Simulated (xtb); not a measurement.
# C2H7NOSi (SMILES C=N[SiH2]OC): GFN2-xTB

What is the vertical singlet–triplet gap of C2H7NOSi at GFN2-xTB? 

The calculation is run with xtb 6.7.1.

4 further runs of the same task are left out: 4 set aside as unsound or not needed.

## Step 1: Starting point

C2H7NOSi: 12 atoms, total charge 0, spin state singlet. SMILES: `C=N[SiH2]OC`. The shape was relaxed beforehand at GFN2-xTB. This is one conformer, not always the lowest.

Bond lengths: C1–N2 1.245 Å, N2–Si3 1.730 Å, Si3–O4 1.620 Å, O4–C5 1.395 Å, C1–H6 1.095 Å, C1–H7 1.089 Å, Si3–H8 1.464 Å, Si3–H9 1.456 Å, C5–H10 1.091 Å, C5–H11 1.092 Å, C5–H12 1.093 Å. Some angles: C1–N2–Si3 135.5°, N2–Si3–O4 108.6°, Si3–O4–C5 129.1°, N2–C1–H6 124.9°, N2–C1–H7 119.4°, N2–Si3–H8 101.1°, N2–Si3–H9 120.1°, O4–Si3–H8 114.0°, O4–Si3–H9 98.2°, O4–C5–H10 108.0°.

## Step 2: Energy and gradient at GFN2-xTB

The input, struc.xyz:

```xyz
12
C2H7NOSi
C     -1.23292     1.83060     1.05979
N     -0.91657     0.76332     0.50173
Si     0.08976    -0.58597     0.90033
O      1.16613    -0.79895    -0.29104
C      0.94666    -0.91854    -1.66347
H     -0.87166     2.15542     2.04101
H     -1.91988     2.51186     0.56036
H     -0.90373    -1.65657     1.00279
H      1.02575    -0.49684     2.01172
H      1.91722    -0.90525    -2.16237
H      0.33626    -0.09396    -2.03703
H      0.43987    -1.86032    -1.88993
```

Run with:

```bash
$ xtb struc.xyz --gfn2 --grad --json -P 1 > xtb.out
```

Output:

```text
* xtb version 6.7.1
[...]
          :  # basis functions                  33          :
[...]
          :  # electrons                        30          :
[...]
          :  Hamiltonian                  GFN2-xTB          :
[...]
          :  net charge                          0          :
          :  unpaired electrons                  0          :
[...]
   *** convergence criteria satisfied after 12 iterations ***
[...]
         ::                     SUMMARY                     ::
         :::::::::::::::::::::::::::::::::::::::::::::::::::::
         :: total energy             -16.593517869745 Eh    ::
         :: gradient norm              0.000470276856 Eh/a0 ::
         :: HOMO-LUMO gap              2.763624794021 eV    ::
         ::.................................................::
         :: SCC energy               -16.783416912683 Eh    ::
         :: -> isotropic ES            0.039447549010 Eh    ::
         :: -> anisotropic ES          0.004641221620 Eh    ::
         :: -> anisotropic XC          0.009335675292 Eh    ::
         :: -> dispersion             -0.006579988430 Eh    ::
         :: repulsion energy           0.189899042939 Eh    ::
         :: add. restraining           0.000000000000 Eh    ::
         :: total charge              -0.000000000000 e     ::
         :::::::::::::::::::::::::::::::::::::::::::::::::::::
[...]
        15        2.0000           -0.3669205              -9.9844 (HOMO)
        16                         -0.2653592              -7.2208 (LUMO)
[...]
     #   Z          covCN         q      C6AA      α(0)
     1   6 C        2.802     0.054    26.768     8.476
     2   7 N        1.730    -0.272    27.818     7.804
     3  14 Si       3.531     0.521    99.010    19.195
     4   8 O        1.621    -0.365    20.204     6.067
     5   6 C        3.684     0.045    20.023     6.407
     6   1 H        0.924     0.019     2.745     2.591
     7   1 H        0.925     0.051     2.314     2.379
     8   1 H        0.918    -0.087     5.135     3.544
     9   1 H        0.920    -0.081     4.943     3.477
    10   1 H        0.924     0.047     2.360     2.403
    11   1 H        0.924     0.037     2.485     2.465
    12   1 H        0.924     0.031     2.566     2.505
[...]
     #   Z sym  total        # sym  WBO       # sym  WBO       # sym  WBO
 ---------------------------------------------------------------------------
     1   6 C    3.958 --     2 N    2.010     7 H    0.958     6 H    0.955
     2   7 N    3.230 --     1 C    2.010     3 Si   1.074
     3  14 Si   4.021 --     4 O    1.136     2 N    1.074     9 H    0.877
                             8 H    0.876
     4   8 O    2.268 --     3 Si   1.136     5 C    0.998
     5   6 C    3.949 --     4 O    0.998    11 H    0.985    12 H    0.983
                            10 H    0.981
     6   1 H    1.000 --     1 C    0.955
     7   1 H    0.997 --     1 C    0.958
     8   1 H    0.992 --     3 Si   0.876
     9   1 H    0.993 --     3 Si   0.877
    10   1 H    0.998 --     5 C    0.981
    11   1 H    0.999 --     5 C    0.985
[...]
molecular dipole:
                 x           y           z       tot (Debye)
 q only:       -0.297       0.163       0.005
   full:       -0.271       0.353      -0.008       1.130
molecular quadrupole (traceless):
[...]
          | TOTAL ENERGY              -16.593517869745 Eh   |
          | GRADIENT NORM               0.000470276856 Eh/α |
          | HOMO-LUMO GAP               2.763624794021 eV   |
           -------------------------------------------------
[...]
```

Standard error:

```text
normal termination of xtb
```

Wall time 0.03 s (1 thread of Intel Xeon 6975P-C (Granite Rapids), shared host).

## Step 3: The triplet at the same level

The input, input.inp:

```
$chrg 0
$spin 2
$end
```

The input, mol.sdf:

```

     RDKit          3D

 12 11  0  0  0  0  0  0  0  0999 V2000
   -1.2329    1.8306    1.0598 C   0  0  0  0  0  0  0  0  0  0  0  0
   -0.9166    0.7633    0.5017 N   0  0  0  0  0  0  0  0  0  0  0  0
    0.0898   -0.5860    0.9003 Si  0  0  0  0  0  4  0  0  0  0  0  0
    1.1661   -0.7990   -0.2910 O   0  0  0  0  0  0  0  0  0  0  0  0
    0.9467   -0.9185   -1.6635 C   0  0  0  0  0  0  0  0  0  0  0  0
   -0.8717    2.1554    2.0410 H   0  0  0  0  0  0  0  0  0  0  0  0
   -1.9199    2.5119    0.5604 H   0  0  0  0  0  0  0  0  0  0  0  0
   -0.9037   -1.6566    1.0028 H   0  0  0  0  0  0  0  0  0  0  0  0
    1.0257   -0.4968    2.0117 H   0  0  0  0  0  0  0  0  0  0  0  0
    1.9172   -0.9052   -2.1624 H   0  0  0  0  0  0  0  0  0  0  0  0
    0.3363   -0.0940   -2.0370 H   0  0  0  0  0  0  0  0  0  0  0  0
    0.4399   -1.8603   -1.8899 H   0  0  0  0  0  0  0  0  0  0  0  0
  2  1  2  0
  3  2  1  0
  4  3  1  0
  5  4  1  0
  6  1  1  0
  7  1  1  0
  8  3  1  0
  9  3  1  0
 10  5  1  0
 11  5  1  0
 12  5  1  0
M  END
$$$$
```

Run with:

```bash
$ xtb -I input.inp --gfn 2 --grad --json -- mol.sdf | tee xtb.out
```

Output, cut to the lines that bear on the results:

```text
* xtb version 6.7.1
[...]
          :  # basis functions                  33          :
[...]
          :  # electrons                        30          :
[...]
          :  Hamiltonian                  GFN2-xTB          :
[...]
          :  net charge                          0          :
          :  unpaired electrons                  2          :
[...]
   *** convergence criteria satisfied after 13 iterations ***
[...]
         ::                     SUMMARY                     ::
         :::::::::::::::::::::::::::::::::::::::::::::::::::::
         :: total energy             -16.467847719011 Eh    ::
         :: gradient norm              0.144968310635 Eh/a0 ::
         :: HOMO-LUMO gap              2.098801910310 eV    ::
         ::.................................................::
         :: SCC energy               -16.657760865799 Eh    ::
         :: -> isotropic ES            0.037301653040 Eh    ::
         :: -> anisotropic ES          0.005232628080 Eh    ::
         :: -> anisotropic XC          0.003869706941 Eh    ::
         :: -> dispersion             -0.006454205607 Eh    ::
         :: repulsion energy           0.189913146788 Eh    ::
         :: add. restraining           0.000000000000 Eh    ::
         :: total charge               0.000000000000 e     ::
         :::::::::::::::::::::::::::::::::::::::::::::::::::::
[...]
        16        1.0000           -0.2298418              -6.2543 (HOMO)
        17                         -0.1527123              -4.1555 (LUMO)
[...]
molecular dipole:
                 x           y           z       tot (Debye)
 q only:       -0.209       0.071       0.034
   full:       -0.117       0.216      -0.010       0.625
molecular quadrupole (traceless):
[...]
          | TOTAL ENERGY              -16.467847719011 Eh   |
          | GRADIENT NORM               0.144968310635 Eh/α |
          | HOMO-LUMO GAP               2.098801910310 eV   |
           -------------------------------------------------
[...]
```

Standard error:

```text
normal termination of xtb
```

Wall time 0.03 s (1 thread of Intel Xeon 6975P-C (Granite Rapids), shared host).

## Step 4: Summary of results

Level: GFN2-xTB.

```
                                        quantity          value
                           singlet: total energy   -16.59352 Eh
                          singlet: dipole moment         1.13 D
                            singlet: HOMO energy       -9.98 eV
                            singlet: LUMO energy       -7.22 eV
                          singlet: HOMO–LUMO gap        2.76 eV
                      singlet: dispersion energy  -17.28 kJ/mol
               singlet: largest force on an atom     0.014 eV/Å
         singlet: mean polarisability (D4 model)     67.3 bohr³
                           triplet: total energy   -16.46785 Eh
                          triplet: dipole moment         0.62 D
            triplet: HOMO energy (partly filled)       -6.25 eV
                            triplet: LUMO energy       -4.16 eV
                      triplet: dispersion energy  -16.95 kJ/mol
               triplet: largest force on an atom     5.298 eV/Å
         triplet: mean polarisability (D4 model)     66.9 bohr³
vertical energy of the triplet above the singlet       3.420 eV
```

The method runs without spin polarisation, so open shells lack the exchange term that lowers high spin: such gaps come out too high and can have the wrong sign. At this shape the triplet lies 3.42 eV (79 kcal/mol) above the singlet. Mulliken charges (singlet) run from -0.37 on O4 to +0.52 on Si3.
